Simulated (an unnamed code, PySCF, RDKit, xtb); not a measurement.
**Solving C2H7BO, step by step**

Given the formula C2H7BO and nothing else, which arrangement of the atoms is the most stable in the gas at 298.15 K, and what are its properties?

Plan: many cheap relaxations first (GFN2-xTB), then density-functional screening, relaxation at PBE0-D3(BJ)/def2-SVP, vibrations and a final energy. The numbers are computed, not measured.

## Step 1: Drawing up candidates

All bonding patterns within simple valence rules are listed by program: one Lewis structure each, at most two rings and one unusual centre or charged pair. O–O, O–halogen and N–halogen bonds and N–N–N chains are not drawn. That gives 31 candidates.

c052 [BH3-][CH+]CO; c077 [BH2-]1CC[OH+]1; c133 CCBO; c158 [OH2+][BH-]1CC1; c174 [CH2+][BH2-]OC; c176 C[B@@H-]1C[OH+]1; c205 C[O+]1[BH2-]C1; c256 CBOC; c276 [BH3-][OH+]C=C; c281 [BH3-]/[O+]=C/C; c362 C[C@@H]1[BH2-][OH+]1; c367 C[BH2-][CH+]O; c396 B[C@H](C)O; c398 [CH2+][BH2-]CO; c425 C=C[BH2-][OH2+]; c463 CB(C)O; c489 C/C=[BH-]\[OH2+]; c531 C=[BH-][OH+]C; c603 [BH3-]/[O+]=C\C; c639 [BH3-][CH+]OC; c677 C/C=[BH-]/[OH2+]; c702 [CH2+][B@H-](C)O; c740 BCOC; c790 C=[O+][BH2-]C; c815 C[CH+][BH2-]O; c835 BOCC; c867 CBCO; c903 C=[B-](C)[OH2+]; c913 [BH3-][O+]1CC1; c954 [BH3-][C+](C)O; c991 BCCO.

Candidates are built by distance geometry, with a force field where one applies, in up to four conformers (letters a to d).

**Question.** With final energies at CCSD(T)/def2-SVP + MP2/def2-TZVPP - MP2/def2-SVP, which structure will this search put lowest in free energy, and by what margin?

| quantity | value |
| --- | --- |
| lowest structure found | CB(C)O, singlet, C1 |
| next finalist | CCBO, singlet, 14.6 kcal/mol higher in G |
| share at equilibrium, among the finalists | 100.0 % |
| harmonic wavenumbers, lowest and highest (PBE0-D3(BJ)/def2-SVP) | 65 and 3897 cm⁻¹ |
| rotational constants, same geometry | 0.2894, 0.2471, 0.1402 cm⁻¹ |
| dipole moment (PBE0/def2-TZVPD) | 1.38 D |
| HOMO energy (PBE0/def2-TZVPD) | -8.41 eV |
| LUMO energy (PBE0/def2-TZVPD) | -0.09 eV |
| HOMO–LUMO gap (PBE0/def2-TZVPD) | 8.32 eV |
| lowest excitation (TD-B3LYP/def2-SVPD) | 7.10 eV (f = 0.003) |
| strongest of the states computed, same level | 8.70 eV (f = 0.057) |
| lowest triplet excitation, same level, Tamm-Dancoff | 6.63 eV |
| vertical ionisation energy | 10.61 eV |
| vertical electron affinity | -0.72 eV (unbound: the value depends on the basis) |
| vertical triplet less singlet | +6.60 eV |

`CB(C)O` comes out lowest. Among the finalists first place is clear (14.6 kcal/mol); structures outside the list aren't covered. HF/STO-3G, r2SCAN-D4/def2-SVP, PBE0-D3(BJ)/def2-SVP, HF/def2-SVP and MP2/def2-SVP already put its bonding pattern lowest among the structures in one piece; GFN2-xTB favours the singlet BOCC (c835a, not a finalist). 2 minima inside the window were never screened. The search is not exhaustive (a finite list of starts, one conformer a finalist), so a lower isomer can't be ruled out. Patterns outside the rules of the enumeration were met only by chance.

One program was a development build of the unnamed code.
